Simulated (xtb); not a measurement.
# CH6FInOSi (SMILES [CH3][In]([F])[O][SiH3]): GFN1-xTB, part 2 of 2

xtb 6.7.1. Earlier steps stand in the parts before.

### Step 3. The doublet cation at the same level

The input, coord:

```
$coord
     -2.735095106477     -1.537632353085      3.006913312243  c
      1.171101073953     -1.580944875862      1.481583076229  in
      3.949055168937     -3.565932094430      2.957553665868  f
      2.443491468186      0.235157518948     -1.498609508612  o
      1.458830773689      2.325553660748     -3.484409309414  si
     -4.013041295517     -1.744576260993      1.419959107305  h
     -2.866109818697     -3.106350700921      4.314358126088  h
     -3.007291257468      0.259005862641      3.951776374556  h
      0.849110639578      4.696536337532     -2.160637261852  h
      3.592803999922      2.591079078519     -5.218062953407  h
     -0.842855646106      1.428103826902     -4.770405731744  h
$end
```

Run with:

```bash
$ xtb coord --json --gfn1 --grad -c 1 --uhf 1 > coord.out 2> xtb.err
```

What it wrote:

```text
* xtb version 6.7.1
   ID    Z sym.   atoms
    1    6 c      1
    2   49 in     2
    3    9 f      3
    4    8 o      4
    5   14 si     5
    6    1 h      6-11

           -------------------------------------------------
          |                Calculation Setup                |
           -------------------------------------------------

          program call               : xtb coord --json --gfn1 --grad -c 1 --uhf 1
          coordinate file            : coord
          omp threads                :                     1

molecular fragmentation (1/2 indicates fragments):
11111111112
# atoms in fragment 1/2:    10     1
 fragment masses (1/2) :      194.95        1.01
CMA distance (Bohr)    :   6.384
constraining FC (au)   :  0.0500
########################################################################
[WARNING] Please study the warnings concerning your input carefully
-1- prog_main_parseArguments: The use of '--gfn1' is discouraged, please use '--gfn 1' next time
########################################################################

           -------------------------------------------------
          |                 G F N 1 - x T B                 |
           -------------------------------------------------

      * Hamiltonian:
        H0-scaling (s, p, d)           1.850000    2.250000    2.000000
        zeta-weighting                 0.000000
      * Dispersion:
        s8                             2.400000
        a1                             0.630000
        a2                             5.000000
        s9                             0.000000
      * Repulsion:
        kExp                           1.500000
        rExp                           1.000000
      * Coulomb:
        alpha                          2.000000
        third order                    atomic
        anisotropic                    false
      * Halogen bond correction:
        rad-scale                      1.300000
        damping                        0.440000

          ...................................................
          :                      SETUP                      :
          :.................................................:
          :  # basis functions                  44          :
          :  # atomic orbitals                  42          :
          :  # shells                           24          :
          :  # electrons                        29          :
          :  # halogen bonds                     0          :
          :  max. iterations                   250          :
          :  Hamiltonian                  GFN1-xTB          :
          :  restarted?                      false          :
          :  GBSA solvation                  false          :
          :  PC potential                    false          :
          :  electronic temp.          300.0000000     K    :
          :  accuracy                    1.0000000          :
          :  -> integral cutoff          0.2500000E+02      :
          :  -> integral neglect         0.1000000E-07      :
          :  -> SCF convergence          0.1000000E-05 Eh   :
          :  -> wf. convergence          0.2000000E-04 e    :
          :  Broyden damping             0.4000000          :
          :  net charge                          1          :
          :  unpaired electrons                  1          :
          ...................................................

 iter      E             dE          RMSdq      gap      omega  full diag
   1    -18.1781015 -0.181781E+02  0.599E+00    5.00       0.0  T
   2    -18.2066789 -0.285774E-01  0.434E+00    3.38       1.0  T
   3    -18.0495493  0.157130E+00  0.293E+00    4.27       1.0  T
   4    -18.1994429 -0.149894E+00  0.178E+00    4.11       1.0  T
   5    -18.2331324 -0.336895E-01  0.119E+00    4.40       1.0  T
   6    -18.2473428 -0.142104E-01  0.699E-01    4.55       1.0  T
   7    -18.1449973  0.102345E+00  0.182E+00    4.50       1.0  T
   8    -18.2577403 -0.112743E+00  0.325E-01    4.54       1.0  T
   9    -18.2584725 -0.732250E-03  0.252E-01    4.54       1.0  T
  10    -18.2584633  0.925969E-05  0.276E-01    4.49       1.0  T
  11    -18.2532418  0.522147E-02  0.464E-01    4.55       1.0  T
  12    -18.2599473 -0.670551E-02  0.147E-01    4.51       1.0  T
  13    -18.2605656 -0.618301E-03  0.552E-02    4.52       1.0  T
  14    -18.2606386 -0.729701E-04  0.296E-02    4.53       1.0  T
  15    -18.2606642 -0.256563E-04  0.467E-03    4.53       6.4  T
  16    -18.2606646 -0.348731E-06  0.247E-03    4.53      12.2  T
  17    -18.2606645  0.815787E-07  0.257E-03    4.53      11.7  T
  18    -18.2606647 -0.221619E-06  0.245E-04    4.53     123.2  T
  19    -18.2606647 -0.194929E-08  0.158E-05    4.53    1906.3  T
  20    -18.2606647 -0.203926E-11  0.721E-06    4.53    4179.1  T

   *** convergence criteria satisfied after 20 iterations ***

         #    Occupation            Energy/Eh            Energy/eV
      -------------------------------------------------------------
         1        2.0000           -0.9359777             -25.4693
       ...           ...                  ...                  ...
         9        2.0000           -0.6875027             -18.7079
        10        2.0000           -0.6674512             -18.1623
        11        2.0000           -0.6276785             -17.0800
        12        2.0000           -0.6265521             -17.0494
        13        1.9958           -0.6176933             -16.8083
        14        1.7585           -0.6135775             -16.6963
        15        1.2457           -0.6114243             -16.6377 (HOMO)
        16                         -0.4451232             -12.1124 (LUMO)
        17                         -0.3372382              -9.1767
        18                         -0.3317035              -9.0261
        19                         -0.3288229              -8.9477
        20                         -0.2989236              -8.1341
       ...                                ...                  ...
        42                          1.2127925              33.0018
      -------------------------------------------------------------
                  HL-Gap            0.1663012 Eh            4.5253 eV
             Fermi-level           -0.5703820 Eh          -15.5209 eV

 SCC (total)                   0 d,  0 h,  0 min,  0.015 sec
 SCC setup                      ...        0 min,  0.000 sec (  0.607%)
 Dispersion                     ...        0 min,  0.000 sec (  0.286%)
 classical contributions        ...        0 min,  0.000 sec (  0.118%)
 integral evaluation            ...        0 min,  0.003 sec ( 19.576%)
 iterations                     ...        0 min,  0.006 sec ( 41.317%)
 molecular gradient             ...        0 min,  0.005 sec ( 36.860%)
 printout                       ...        0 min,  0.000 sec (  1.162%)

         :::::::::::::::::::::::::::::::::::::::::::::::::::::
         ::                     SUMMARY                     ::
         :::::::::::::::::::::::::::::::::::::::::::::::::::::
         :: total energy             -18.155186015880 Eh    ::
         :: gradient norm              0.060786636399 Eh/a0 ::
         :: HOMO-LUMO gap              4.525284909412 eV    ::
         ::.................................................::
         :: SCC energy               -18.260664731493 Eh    ::
         :: -> electrostatic           0.124927265780 Eh    ::
         :: repulsion energy           0.108618428149 Eh    ::
         :: dispersion energy         -0.003139712537 Eh    ::
         :: halogen bond corr.         0.000000000000 Eh    ::
         :: add. restraining           0.000000000000 Eh    ::
         :: total charge               1.000000000000 e     ::
         :::::::::::::::::::::::::::::::::::::::::::::::::::::

           -------------------------------------------------
          |                Property Printout                |
           -------------------------------------------------

    * Orbital Energies and Occupations

         #    Occupation            Energy/Eh            Energy/eV
      -------------------------------------------------------------
         1        2.0000           -0.9359777             -25.4693
       ...           ...                  ...                  ...
         3        2.0000           -0.8276948             -22.5227
         4        2.0000           -0.7930038             -21.5787
         5        2.0000           -0.7557057             -20.5638
         6        2.0000           -0.7012699             -19.0825
         7        2.0000           -0.6990224             -19.0214
         8        2.0000           -0.6961734             -18.9438
         9        2.0000           -0.6875027             -18.7079
        10        2.0000           -0.6674512             -18.1623
        11        2.0000           -0.6276785             -17.0800
        12        2.0000           -0.6265521             -17.0494
        13        1.9958           -0.6176933             -16.8083
        14        1.7585           -0.6135775             -16.6963
        15        1.2457           -0.6114243             -16.6377 (HOMO)
        16                         -0.4451232             -12.1124 (LUMO)
        17                         -0.3372382              -9.1767
        18                         -0.3317035              -9.0261
        19                         -0.3288229              -8.9477
        20                         -0.2989236              -8.1341
        21                         -0.2967726              -8.0756
        22                         -0.2837898              -7.7223
        23                         -0.2757393              -7.5032
        24                         -0.2581580              -7.0248
        25                         -0.2513062              -6.8384
        26                         -0.2287840              -6.2255
       ...                                ...                  ...
        42                          1.2127925              33.0018
      -------------------------------------------------------------
                  HL-Gap            0.1663012 Eh            4.5253 eV
             Fermi-level           -0.5703820 Eh          -15.5209 eV

  Mulliken/CM5 charges         n(s)   n(p)   n(d)
     1c    -0.01974 -0.17278   1.035  2.984  0.000
     2in    0.83084  0.91959   1.443  0.683  0.043
     3f    -0.27572 -0.30619   1.830  5.446  0.000
     4o    -0.40354 -0.47293   1.645  4.759  0.000
     5si    0.49116  0.23875   1.232  1.481  0.795
     6h     0.07988  0.13206   0.920  0.000  0.000
     7h     0.09293  0.14525   0.907  0.000  0.000
     8h     0.08296  0.13504   0.917  0.000  0.000
     9h     0.02002  0.10565   0.980  0.000  0.000
    10h     0.08495  0.17391   0.915  0.000  0.000
    11h     0.01625  0.10166   0.984  0.000  0.000

Wiberg/Mayer (AO) data.
largest (>0.10) Wiberg bond orders for each atom

 ---------------------------------------------------------------------------
     #   Z sym  total        # sym  WBO       # sym  WBO       # sym  WBO
 ---------------------------------------------------------------------------
     1   6 c    3.850 --     6 h    0.974     7 h    0.973     8 h    0.972
                             2 in   0.627     3 f    0.135     4 o    0.102
     2  49 in   2.033 --     3 f    0.704     1 c    0.627     4 o    0.587
     3   9 f    0.992 --     2 in   0.704     1 c    0.135
     4   8 o    2.443 --     5 si   1.609     2 in   0.587     1 c    0.102
     5  14 si   4.049 --     4 o    1.609    11 h    0.790     9 h    0.788
                            10 h    0.727
     6   1 h    0.995 --     1 c    0.974
     7   1 h    0.991 --     1 c    0.973
     8   1 h    0.995 --     1 c    0.972
     9   1 h    0.844 --     5 si   0.788
    10   1 h    0.782 --     5 si   0.727
    11   1 h    0.847 --     5 si   0.790
 ---------------------------------------------------------------------------

Topologies differ in total number of bonds
Writing topology from bond orders to xtbtopo.mol

 dipole moment from electron density (au)
     X       Y       Z
  -0.9964   1.0729  -0.8944  total (Debye):    4.361

           -------------------------------------------------
          | TOTAL ENERGY              -18.155186015880 Eh   |
          | GRADIENT NORM               0.060786636399 Eh/α |
          | HOMO-LUMO GAP               4.525284909412 eV   |
           -------------------------------------------------

------------------------------------------------------------------------
------------------------------------------------------------------------
 total:
 * wall-time:     0 d,  0 h,  0 min,  0.023 sec
 *  cpu-time:     0 d,  0 h,  0 min,  0.023 sec
 * ratio c/w:     1.000 speedup
 SCF:
 * wall-time:     0 d,  0 h,  0 min,  0.015 sec
 *  cpu-time:     0 d,  0 h,  0 min,  0.015 sec
 * ratio c/w:     1.000 speedup
```

Standard error:

```text
normal termination of xtb
```

Run time: 0.046 s. Hardware: 1 thread of Intel Xeon Platinum 8488C (Sapphire Rapids), shared host.

### Step 4. Summary of results

The summary covers parts 1 to 2.

At GFN1-xTB:

```
                                          quantity         value
                   singlet CH6FInOSi: total energy  -18.67555 Eh
                  singlet CH6FInOSi: dipole moment        5.54 D
                    singlet CH6FInOSi: HOMO energy     -11.61 eV
                    singlet CH6FInOSi: LUMO energy      -7.68 eV
                  singlet CH6FInOSi: HOMO–LUMO gap       3.93 eV
              singlet CH6FInOSi: dispersion energy  -8.24 kJ/mol
       singlet CH6FInOSi: largest force on an atom    1.554 eV/Å
                      doublet cation: total energy  -18.15519 Eh
       doublet cation: HOMO energy (partly filled)     -16.64 eV
                       doublet cation: LUMO energy     -12.11 eV
                 doublet cation: dispersion energy  -8.24 kJ/mol
          doublet cation: largest force on an atom    2.024 eV/Å
vertical ionisation energy (to the doublet cation)     14.160 eV
```

**Reading.** Removing an electron at fixed nuclei costs 14.16 eV (1366 kJ/mol). The largest force (singlet CH6FInOSi) is 1.55 eV/Å: the shape isn't a stationary point for this species at this level. No empirical shift is applied, and without it xTB methods put this difference several eV too high.
